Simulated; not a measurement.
# ThPb3: energy over two strains, part 2 of 2

A grid of calculations on ThPb₃ (Pm-3m, No. 221; 4 atoms in the cell), to see where the energy is lowest and how it rises around there.

DFT PBEsol, scalar-relativistic, plane waves, PAW. Earlier steps stand in the parts before.

### 4 Relaxing again on a mesh for the new cell

The input, input.yaml:

```yaml
crystal:
  lattice:
    - [4.8366276646, 0.0, 0.0]
    - [0.0, 4.8366276646, 0.0]
    - [0.0, 0.0, 4.8366276646]
  atoms:
    - { symbol: Th, position: [0.0, 0.0, 0.0] }
    - { symbol: Pb, position: [0.0, 0.5, 0.5] }
    - { symbol: Pb, position: [0.5, 0.5, 0.0] }
    - { symbol: Pb, position: [0.5, 0.0, 0.5] }
basis:
  ecutwfc: 420
kpoints:
  mp_grid: { grid: [10, 10, 10] }
hamiltonian:
  xc: pbesol
scf:
  occupations: { method: gaussian, width: 0.1 }
output:
  forces: true
  stress: true
  eigenvalues: true
  write_density: true
  write_potential: true
  elf: true
  volumetric_format: npy
relax:
  adjacent_minimum: "off"
  f_tol: 0.005
  max_steps: 80
  cell: { stress_tol: 0.05 }
```

The run is started by

```bash
$ dft run input.yaml --threads 4 --pin off --max-ram 10240MiB --backend cpu --events-out ev --progress --plain --runs-dir out
```

Standard output (excerpt; [...] marks lines left out):

```text
Warning: RAYON_NUM_THREADS=4 ignored (pool sized by the plan → 4); use --threads N
[...]
Pseudopotentials: kind: paw
Pseudopotential: Th, paw, valence charge 12, recommended cutoff 420 eV (normal), Th.paw
Pseudopotential: Pb, paw, valence charge 14, recommended cutoff 420 eV (normal), Pb.paw
Functional definition: PBEsol
[...]
Crystal: 4 atoms, lattice volume = 113.143 Å³
[...]
--- Relaxed structure (1 steps of the walk, 1 accepted, 1 SCFs on fresh bases) ---
  F+E_penalty+E_count = -48322.05235784 eV   max|allowed force component| = 1.007e-28 eV/Å   (the final SCF, on the basis selected at the relaxed cell)
  cell:  # Å, volume = 113.1431 Å³
    - [4.8366276646, 0.0, 0.0]
    - [0.0, 4.8366276646, 0.0]
    - [0.0, 0.0, 4.8366276646]
  atoms:
    - { symbol: Th, position: [0.0, 0.0, 0.0] }
    - { symbol: Pb, position: [0.0, 0.5, 0.5] }
    - { symbol: Pb, position: [0.5, 0.5, 0.0] }
    - { symbol: Pb, position: [0.5, 0.0, 0.5] }
```

Wall time 7 s (4 threads of Arm Neoverse V2, shared host); peak memory 0.55 GiB.

Relaxation path:

```csv
step,energy from step 1 (eV/cell),largest force component (eV/Å),pressure (GPa),volume (Å³)
1,0.0000,0.0000,-0.02,113.14
2,0.0000,0.0000,-0.02,113.14
```

Step 1 is the start. Step 2 repeats the geometry before it on a plane-wave basis chosen anew for that cell, so its energy need not be comparable with the rows above.

|  | before | after | change |
| --- | --- | --- | --- |
| a (Å) | 4.837 | 4.837 | 0.0 % |
| b (Å) | 4.837 | 4.837 | 0.0 % |
| c (Å) | 4.837 | 4.837 | 0.0 % |
| volume (Å³/atom) | 28.29 | 28.29 | 0.0 % |
| shortest distance (Å) | 3.420 | 3.420 | 0.0 % |
| space group (0.01 Å) | Pm-3m | Pm-3m | same |

Forces and stress were held to the start's 48 operations: a distortion of lower symmetry was not tested.

Density in a lattice plane of the grid's cell (edges 4.84 and 4.84 Å, at 0.000 of the third edge), which holds Th and Pb.

Values in e/Å³, 12 rows by 12 columns:
```
1.07 1.49 1.17 0.33 0.12 0.09 0.08 0.09 0.12 0.33 1.17 1.49
1.39 1.17 0.57 0.21 0.13 0.13 0.14 0.13 0.13 0.21 0.57 1.17
0.41 0.33 0.21 0.17 0.21 0.30 0.35 0.30 0.21 0.17 0.21 0.33
0.12 0.12 0.13 0.21 0.46 1.06 1.54 1.06 0.46 0.21 0.13 0.12
0.08 0.09 0.13 0.30 1.06 3.62 5.79 3.62 1.06 0.30 0.13 0.09
0.07 0.08 0.14 0.35 1.54 5.79 9.69 5.79 1.54 0.35 0.14 0.08
0.08 0.09 0.13 0.30 1.06 3.62 5.79 3.62 1.06 0.30 0.13 0.09
0.12 0.12 0.13 0.21 0.46 1.06 1.54 1.06 0.46 0.21 0.13 0.12
0.41 0.33 0.21 0.17 0.21 0.30 0.35 0.30 0.21 0.17 0.21 0.33
1.39 1.17 0.57 0.21 0.13 0.13 0.14 0.13 0.13 0.21 0.57 1.17
1.07 1.49 1.17 0.33 0.12 0.09 0.08 0.09 0.12 0.33 1.17 1.49
0.63 1.07 1.39 0.41 0.12 0.08 0.07 0.08 0.12 0.41 1.39 1.07
```
Columns run along the first of these edges and rows up along the second, over one cell in 12 and 12 even steps from the bottom left corner. Atoms in the plane (fractional): Th at (0.00, 0.00), Pb at (0.50, 0.50).

ELF in the same plane.

Ten even steps from '0' (0.00) to '9' (0.81):
```
004998521112221112589940
458997421122322112479985
999985222333333322258999
998753223444444432235789
554322344444444444322345
211123444444444444432111
111234444444344444443211
112234444421112444443221
122344444310001344444322
222344444200000244444322
122344444310001344444322
112234444421112444443221
111234444444344444443211
211123444444444444432111
554322344444444444322345
998753223444444432235789
999985222333333322258999
458997421122322112479985
004998521112221112589940
002898521111211112589820
```
Columns run along the first of these edges and rows up along the second, over one cell in 24 and 20 even steps from the bottom left corner. Atoms in the plane (fractional): Th at (0.00, 0.00), Pb at (0.50, 0.50).

Both are smooth fields of the valence electrons: close to the nuclei they are not physical.

### 5 Variant: basis.precision f64, eigensolver.kind davidson

Changes to input.yaml since step 4:

```diff
@@ -12,2 +12,3 @@
   ecutwfc: 420
+  precision: f64
 kpoints:
@@ -18,10 +19,7 @@
   occupations: { method: gaussian, width: 0.1 }
+  eigensolver: { kind: davidson }
 output:
   forces: true
+  eigenvalues: true
   stress: true
-  eigenvalues: true
-  write_density: true
-  write_potential: true
-  elf: true
-  volumetric_format: npy
 relax:
```

The run is started by

```bash
$ dft run input.yaml --threads 4 --pin off --max-ram 10240MiB --backend cpu --events-out ev --progress --plain --runs-dir out
```

Standard output (excerpt; [...] marks lines left out):

```text
Warning: RAYON_NUM_THREADS=4 ignored (pool sized by the plan → 4); use --threads N
[...]
[... 4 set-up lines as earlier in the session ...]
[...]
Crystal: 4 atoms, lattice volume = 113.143 Å³
[...]
--- Relaxed structure (1 steps of the walk, 1 accepted, 1 SCFs on fresh bases) ---
  F+E_penalty+E_count = -48322.05235784 eV   max|allowed force component| = 1.032e-28 eV/Å   (the final SCF, on the basis selected at the relaxed cell)
  cell:  # Å, volume = 113.1431 Å³
    - [4.8366276646, 0.0, 0.0]
    - [0.0, 4.8366276646, 0.0]
    - [0.0, 0.0, 4.8366276646]
  atoms:
    - { symbol: Th, position: [0.0, 0.0, 0.0] }
    - { symbol: Pb, position: [0.0, 0.5, 0.5] }
    - { symbol: Pb, position: [0.5, 0.5, 0.0] }
    - { symbol: Pb, position: [0.5, 0.0, 0.5] }
```

Wall time 9.9 s (4 threads of Arm Neoverse V2, shared host); peak memory 0.51 GiB.

| run | ending | energy change | pressure (GPa) | gap (eV) | force (eV/Å) | cycles | time |
| --- | --- | --- | --- | --- | --- | --- | --- |
| step 4 | converged | 0 | 0.0 | 0.00 | 0.00 | - | 7 s |
| variant | converged | 0.0 meV/atom | 0.0 | 0.00 | 0.00 | - | 9.9 s |

Same state: the changed arithmetic precision and solver leaves the energy within 0.5 meV/atom.

### 6 Reference run

The input, input.yaml:

```yaml
crystal:
  lattice:
    - [4.8366276646, 0.0, 0.0]
    - [0.0, 4.8366276646, 0.0]
    - [0.0, 0.0, 4.8366276646]
  atoms:
    - { symbol: Th, position: [0.0, 0.0, 0.0] }
    - { symbol: Pb, position: [0.0, 0.5, 0.5] }
    - { symbol: Pb, position: [0.5, 0.5, 0.0] }
    - { symbol: Pb, position: [0.5, 0.0, 0.5] }
basis:
  ecutwfc: 420
kpoints:
  mp_grid: { grid: [8, 8, 8] }
hamiltonian:
  xc: pbesol
scf:
  occupations: { method: gaussian, width: 0.15 }
output:
  forces: true
  stress: true
  eigenvalues: true
```

The run is started by

```bash
$ dft run input.yaml --threads 4 --pin off --max-ram 10240MiB --backend cpu --events-out ev --progress --plain --runs-dir out
```

Standard output (excerpt; [...] marks lines left out):

```text
Warning: RAYON_NUM_THREADS=4 ignored (pool sized by the plan → 4); use --threads N
[...]
[... 4 set-up lines as earlier in the session ...]
[...]
Crystal: 4 atoms, lattice volume = 113.143 Å³
[...]
--- Forces (eV/Å), atoms counted from 1 ---
  atom   1  Th    -0.00000000     0.00000000     0.00000000
  atom   2  Pb     0.00000000    -0.00000000     0.00000000
  atom   3  Pb     0.00000000    -0.00000000    -0.00000000
  atom   4  Pb     0.00000000    -0.00000000    -0.00000000
[...]
--- Stress (GPa, compression-positive) ---
       -0.031239       0.000000      -0.000000
        0.000000      -0.031239       0.000000
        0.000000       0.000000      -0.031239
  P = ⅓ Tr σ = -0.0312 GPa (-0.312 kbar)
--- Band table (eV; the first three rows and the last of 35) ---
[...]
```

Run time: 1.9 s. Hardware: 4 threads of Arm Neoverse V2, shared host; peak memory 0.49 GiB.

### 7 The grid

The energy is mapped over two homogeneous strains (x along [1 0 0], y along [0 1 0], z along [0 0 1] of the conventional cell).

The axes are (1) engineering shear strain xy: 9 values from −14.0 %; (2) strain +e along x and -e along y: 9 values from −7.00 %.

Nothing else is relaxed (symmetry fixes all fractional coordinates). Energies count from the relaxed crystal. Points are written as (first, second).

Below, 8 of the grid's runs; all are launched alike.

### 8 The run at (−7.0 %, 0.00 %)

Changes to input.yaml since step 6:

```diff
@@ -2,4 +2,4 @@
   lattice:
-    - [4.8366276646, 0.0, 0.0]
-    - [0.0, 4.8366276646, 0.0]
+    - [4.8366276646, -0.1692819683, 0.0]
+    - [-0.1692819683, 4.8366276646, 0.0]
     - [0.0, 0.0, 4.8366276646]
```

The run is started by

```bash
$ dft run input.yaml --threads 4 --pin off --max-ram 10240MiB --backend cpu --events-out ev --progress --plain --runs-dir out
```

Standard output (excerpt; [...] marks lines left out):

```text
Warning: RAYON_NUM_THREADS=4 ignored (pool sized by the plan → 4); use --threads N
[...]
[... 4 set-up lines as earlier in the session ...]
[...]
Crystal: 4 atoms, lattice volume = 113.004 Å³
[...]
--- Forces (eV/Å), atoms counted from 1 ---
  atom   1  Th     0.00000000     0.00000000     0.00000000
  atom   2  Pb     0.00000000    -0.00000000     0.00000000
  atom   3  Pb    -0.00000000    -0.00000000    -0.00000000
  atom   4  Pb     0.00000000    -0.00000000    -0.00000000
[...]
--- Stress (GPa, compression-positive) ---
        0.604696       2.416834      -0.000000
        2.416834       0.604696       0.000000
       -0.000000       0.000000       0.127549
  P = ⅓ Tr σ = 0.4456 GPa (4.456 kbar)
--- Band table (eV; the first three rows and the last of 105) ---
[...]
```

It took 5 s on 4 threads of Arm Neoverse V2, shared host; peak memory 0.62 GiB.

On the map this point reads 16 meV/atom.

### 9 Point (−14.0 %, 0.00 %)

Changes to input.yaml since step 8:

```diff
@@ -2,4 +2,4 @@
   lattice:
-    - [4.8366276646, -0.1692819683, 0.0]
-    - [-0.1692819683, 4.8366276646, 0.0]
+    - [4.8366276646, -0.3385639365, 0.0]
+    - [-0.3385639365, 4.8366276646, 0.0]
     - [0.0, 0.0, 4.8366276646]
```

The run is started by

```bash
$ dft run input.yaml --threads 4 --pin off --max-ram 10240MiB --backend cpu --events-out ev --progress --plain --runs-dir out
```

Standard output (excerpt; [...] marks lines left out):

```text
[...]
SCF converged after 7 iterations
Free energy (F): -48321.798093 eV
[...]
E sigma→0 (E₀):  -48321.781923 eV
Entropy (-TS):   -0.032341 eV (-8.085 meV/atom)
Fermi energy:    13.588152 eV
[...]
--- Forces (eV/Å), atoms counted from 1 ---
  atom   1  Th     0.00000000     0.00000000     0.00000000
  atom   2  Pb    -0.00000000     0.00000000     0.00000000
  atom   3  Pb     0.00000000    -0.00000000     0.00000000
  atom   4  Pb     0.00000000    -0.00000000     0.00000000
[...]
--- Stress (GPa, compression-positive) ---
        2.701820       5.414713       0.000000
        5.414713       2.701820       0.000000
        0.000000       0.000000       0.007928
  P = ⅓ Tr σ = 1.8039 GPa (18.039 kbar)
--- Band table (eV; the first three rows and the last of 105) ---
[...]
```

Run time: 4.9 s. Hardware: 4 threads of Arm Neoverse V2, shared host; peak memory 0.62 GiB.

Energy on the map's scale: 64 meV/atom.

### 10 The run at (−3.5 %, 0.00 %)

Changes to input.yaml since step 9:

```diff
@@ -2,4 +2,4 @@
   lattice:
-    - [4.8366276646, -0.3385639365, 0.0]
-    - [-0.3385639365, 4.8366276646, 0.0]
+    - [4.8366276646, -0.0846409841, 0.0]
+    - [-0.0846409841, 4.8366276646, 0.0]
     - [0.0, 0.0, 4.8366276646]
```

The run is started by

```bash
$ dft run input.yaml --threads 4 --pin off --max-ram 10240MiB --backend cpu --events-out ev --progress --plain --runs-dir out
```

Standard output (excerpt; [...] marks lines left out):

```text
Warning: RAYON_NUM_THREADS=4 ignored (pool sized by the plan → 4); use --threads N
[...]
[... 4 set-up lines as earlier in the session ...]
[...]
Crystal: 4 atoms, lattice volume = 113.108 Å³
[...]
--- Forces (eV/Å), atoms counted from 1 ---
  atom   1  Th    -0.00000000    -0.00000000     0.00000000
  atom   2  Pb     0.00000000    -0.00000000     0.00000000
  atom   3  Pb     0.00000000     0.00000000     0.00000000
  atom   4  Pb    -0.00000000     0.00000000     0.00000000
[...]
--- Stress (GPa, compression-positive) ---
        0.138123       1.347691       0.000000
        1.347691       0.138123       0.000000
        0.000000       0.000000      -0.002741
  P = ⅓ Tr σ = 0.0912 GPa (0.912 kbar)
--- Band table (eV; the first three rows and the last of 105) ---
[...]
```

It took 4.9 s on 4 threads of Arm Neoverse V2, shared host; peak memory 0.62 GiB.

On the map this point reads 4.3 meV/atom.

### 11 Grid point (−14.0 %, −5.25 %)

Changes to input.yaml since step 10:

```diff
@@ -2,4 +2,4 @@
   lattice:
-    - [4.8366276646, -0.0846409841, 0.0]
-    - [-0.0846409841, 4.8366276646, 0.0]
+    - [4.5827047122, -0.3385639365, 0.0]
+    - [-0.3385639365, 5.090550617, 0.0]
     - [0.0, 0.0, 4.8366276646]
```

The run is started by

```bash
$ dft run input.yaml --threads 4 --pin off --max-ram 10240MiB --backend cpu --events-out ev --progress --plain --runs-dir out
```

Standard output (excerpt; [...] marks lines left out):

```text
[...]
SCF converged after 7 iterations
Free energy (F): -48321.755493 eV
[...]
E sigma→0 (E₀):  -48321.737112 eV
Entropy (-TS):   -0.036762 eV (-9.191 meV/atom)
Fermi energy:    13.636571 eV
[...]
--- Forces (eV/Å), atoms counted from 1 ---
  atom   1  Th     0.00000000     0.00000000     0.00000000
  atom   2  Pb     0.00000000     0.00000000     0.00000000
  atom   3  Pb     0.00000000     0.00000000     0.00000000
  atom   4  Pb     0.00000000     0.00000000     0.00000000
[...]
--- Stress (GPa, compression-positive) ---
        4.163609       5.313868       0.000000
        5.313868       2.311097       0.000000
        0.000000       0.000000       0.301730
  P = ⅓ Tr σ = 2.2588 GPa (22.588 kbar)
--- Band table (eV; the first three rows and the last of 170) ---
[...]
```

Run time: 7.4 s. Hardware: 4 threads of Arm Neoverse V2, shared host; peak memory 0.74 GiB.

Energy on the map's scale: 75 meV/atom.

### 12 The run at (−10.5 %, 0.00 %)

Changes to input.yaml since step 11:

```diff
@@ -2,4 +2,4 @@
   lattice:
-    - [4.5827047122, -0.3385639365, 0.0]
-    - [-0.3385639365, 5.090550617, 0.0]
+    - [4.8366276646, -0.2539229524, 0.0]
+    - [-0.2539229524, 4.8366276646, 0.0]
     - [0.0, 0.0, 4.8366276646]
```

The run is started by

```bash
$ dft run input.yaml --threads 4 --pin off --max-ram 10240MiB --backend cpu --events-out ev --progress --plain --runs-dir out
```

Standard output (excerpt; [...] marks lines left out):

```text
[...]
SCF converged after 7 iterations
Free energy (F): -48321.913385 eV
[...]
E sigma→0 (E₀):  -48321.895550 eV
Entropy (-TS):   -0.035671 eV (-8.918 meV/atom)
Fermi energy:    13.558518 eV
[...]
--- Forces (eV/Å), atoms counted from 1 ---
  atom   1  Th    -0.00000000    -0.00000000     0.00000000
  atom   2  Pb     0.00000000     0.00000000     0.00000000
  atom   3  Pb     0.00000000     0.00000000     0.00000000
  atom   4  Pb     0.00000000     0.00000000     0.00000000
[...]
--- Stress (GPa, compression-positive) ---
        1.442027       3.716208       0.000000
        3.716208       1.442027       0.000000
        0.000000       0.000000       0.148519
  P = ⅓ Tr σ = 1.0109 GPa (10.109 kbar)
--- Band table (eV; the first three rows and the last of 105) ---
[...]
```

It took 5 s on 4 threads of Arm Neoverse V2, shared host; peak memory 0.62 GiB.

Energy on the map's scale: 35 meV/atom.

### 13 Point (0.0 %, −5.25 %)

Changes to input.yaml since step 12:

```diff
@@ -2,4 +2,4 @@
   lattice:
-    - [4.8366276646, -0.2539229524, 0.0]
-    - [-0.2539229524, 4.8366276646, 0.0]
+    - [4.5827047122, 0.0, 0.0]
+    - [0.0, 5.090550617, 0.0]
     - [0.0, 0.0, 4.8366276646]
```

The run is started by

```bash
$ dft run input.yaml --threads 4 --pin off --max-ram 10240MiB --backend cpu --events-out ev --progress --plain --runs-dir out
```

Standard output (excerpt; [...] marks lines left out):

```text
Warning: RAYON_NUM_THREADS=4 ignored (pool sized by the plan → 4); use --threads N
[...]
[... 4 set-up lines as earlier in the session ...]
[...]
Crystal: 4 atoms, lattice volume = 112.831 Å³
[...]
--- Forces (eV/Å), atoms counted from 1 ---
  atom   1  Th     0.00000000     0.00000000     0.00000000
  atom   2  Pb     0.00000000     0.00000000     0.00000000
  atom   3  Pb     0.00000000     0.00000000     0.00000000
  atom   4  Pb     0.00000000     0.00000000     0.00000000
[...]
--- Stress (GPa, compression-positive) ---
        1.763511       0.000000       0.000000
        0.000000      -0.621743       0.000000
        0.000000       0.000000       0.106113
  P = ⅓ Tr σ = 0.4160 GPa (4.160 kbar)
--- Band table (eV; the first three rows and the last of 125) ---
[...]
```

It took 5.6 s on 4 threads of Arm Neoverse V2, shared host; peak memory 0.66 GiB.

On the map this point reads 10 meV/atom.

### 14 The run at (−7.0 %, −5.25 %)

Changes to input.yaml since step 13:

```diff
@@ -2,4 +2,4 @@
   lattice:
-    - [4.5827047122, 0.0, 0.0]
-    - [0.0, 5.090550617, 0.0]
+    - [4.5827047122, -0.1692819683, 0.0]
+    - [-0.1692819683, 5.090550617, 0.0]
     - [0.0, 0.0, 4.8366276646]
```

The run is started by

```bash
$ dft run input.yaml --threads 4 --pin off --max-ram 10240MiB --backend cpu --events-out ev --progress --plain --runs-dir out
```

Standard output (excerpt; [...] marks lines left out):

```text
[...]
SCF converged after 7 iterations
Free energy (F): -48321.951036 eV
[...]
E sigma→0 (E₀):  -48321.933349 eV
Entropy (-TS):   -0.035374 eV (-8.843 meV/atom)
Fermi energy:    13.587562 eV
[...]
--- Forces (eV/Å), atoms counted from 1 ---
  atom   1  Th     0.00000000     0.00000000     0.00000000
  atom   2  Pb    -0.00000000    -0.00000000     0.00000000
  atom   3  Pb     0.00000000     0.00000000     0.00000000
  atom   4  Pb     0.00000000     0.00000000     0.00000000
[...]
--- Stress (GPa, compression-positive) ---
        2.251579       2.462357      -0.000000
        2.462357       0.103059      -0.000000
       -0.000000      -0.000000       0.284583
  P = ⅓ Tr σ = 0.8797 GPa (8.797 kbar)
--- Band table (eV; the first three rows and the last of 170) ---
[...]
```

It took 7.4 s on 4 threads of Arm Neoverse V2, shared host; peak memory 0.75 GiB.

On the map this point reads 26 meV/atom.

### 15 Point (−3.5 %, −5.25 %)

Changes to input.yaml since step 14:

```diff
@@ -2,4 +2,4 @@
   lattice:
-    - [4.5827047122, -0.1692819683, 0.0]
-    - [-0.1692819683, 5.090550617, 0.0]
+    - [4.5827047122, -0.0846409841, 0.0]
+    - [-0.0846409841, 5.090550617, 0.0]
     - [0.0, 0.0, 4.8366276646]
```

The run is started by

```bash
$ dft run input.yaml --threads 4 --pin off --max-ram 10240MiB --backend cpu --events-out ev --progress --plain --runs-dir out
```

Standard output (excerpt; [...] marks lines left out):

```text
[...]
SCF converged after 7 iterations
Free energy (F): -48321.997219 eV
[...]
E sigma→0 (E₀):  -48321.979776 eV
Entropy (-TS):   -0.034886 eV (-8.722 meV/atom)
Fermi energy:    13.569315 eV
[...]
--- Forces (eV/Å), atoms counted from 1 ---
  atom   1  Th    -0.00000000     0.00000000     0.00000000
  atom   2  Pb     0.00000000     0.00000000     0.00000000
  atom   3  Pb     0.00000000     0.00000000     0.00000000
  atom   4  Pb     0.00000000     0.00000000     0.00000000
[...]
--- Stress (GPa, compression-positive) ---
        1.856985       1.243949      -0.000000
        1.243949      -0.430038      -0.000000
       -0.000000      -0.000000       0.174924
  P = ⅓ Tr σ = 0.5340 GPa (5.340 kbar)
--- Band table (eV; the first three rows and the last of 170) ---
[...]
```

Wall time 7.4 s (4 threads of Arm Neoverse V2, shared host); peak memory 0.75 GiB.

Energy on the map's scale: 14 meV/atom.

### 16 The map

25 points were computed, 56 more follow by symmetry. Energies in meV/atom, from the relaxed crystal:

```tsv
strain +e along x and -e along y (%) ↓, engineering shear strain xy (%) →	−14.0	−10.5	−7.0	−3.5	0.0	3.5	7.0	10.5	14.0
7.00	83	54	34	23	19	23	34	54	83
5.25	75	45	26	14	10	14	26	45	75
3.50	69	40	20	8	4	8	20	40	69
1.75	65	36	17	5	1	5	17	36	65
0.00	64	35	16	4	0	4	16	35	64
−1.75	65	36	17	5	1	5	17	36	65
−3.50	69	40	20	8	4	8	20	40	69
−5.25	75	45	26	14	10	14	26	45	75
−7.00	83	54	34	23	19	23	34	54	83
```

On the same grid, pressure (GPa):

| strain +e along x and -e along y (%) ↓, engineering shear strain xy (%) → | −14.0 | −10.5 | −7.0 | −3.5 | 0.0 | 3.5 | 7.0 | 10.5 | 14.0 |
| --- | --- | --- | --- | --- | --- | --- | --- | --- | --- |
| 7.00 | 2.61 | 1.81 | 1.24 | 0.91 | 0.80 | 0.91 | 1.24 | 1.81 | 2.61 |
| 5.25 | 2.26 | 1.46 | 0.88 | 0.53 | 0.42 | 0.53 | 0.88 | 1.46 | 2.26 |
| 3.50 | 2.01 | 1.21 | 0.63 | 0.27 | 0.15 | 0.27 | 0.63 | 1.21 | 2.01 |
| 1.75 | 1.86 | 1.06 | 0.49 | 0.13 | 0.01 | 0.13 | 0.49 | 1.06 | 1.86 |
| 0.00 | 1.80 | 1.01 | 0.45 | 0.09 | −0.03 | 0.09 | 0.45 | 1.01 | 1.80 |
| −1.75 | 1.86 | 1.06 | 0.49 | 0.13 | 0.01 | 0.13 | 0.49 | 1.06 | 1.86 |
| −3.50 | 2.01 | 1.21 | 0.63 | 0.27 | 0.15 | 0.27 | 0.63 | 1.21 | 2.01 |
| −5.25 | 2.26 | 1.46 | 0.88 | 0.53 | 0.42 | 0.53 | 0.88 | 1.46 | 2.26 |
| −7.00 | 2.61 | 1.81 | 1.24 | 0.91 | 0.80 | 0.91 | 1.24 | 1.81 | 2.61 |

### 17 Outcome

What follows sums up all 2 parts. Changes of volume or cell count from the first structure of part 1.

| quantity | value |
| --- | --- |
| relaxed cell | a = 4.837 Å, b = 4.837 Å, c = 4.837 Å, α = 90.00°, β = 90.00°, γ = 90.00° |
| space group (0.01 Å) | Pm-3m (No. 221) |
| volume | 28.29 Å³/atom |
| lowest point | (0.0 %, 0.00 %), 0 meV/atom |
| highest computed point | (−14.0 %, −7.00 %), 83 meV/atom above the lowest |
| pressure (GPa) | −0.03 at (0.0 %, 0.00 %) to 2.61 at (−14.0 %, −7.00 %); −0.03 at the lowest point |
| time for all points | 2.8 min on 4 threads, shared host |
| step 5, run with basis.precision f64, eigensolver.kind davidson (against step 4) | 0.0 meV/atom |

In words: The relaxed volume is 8.5 % smaller than at the start. The lowest computed point is at (0.0 %, 0.00 %), which is the relaxed crystal itself. The grid shows no other well, apart from its symmetry copies. The highest computed point, (−14.0 %, −7.00 %), lies 83 meV/atom above the lowest. Round the minimum the two coordinates are nearly uncoupled. Spin-orbit coupling is left out for Pb, Th.
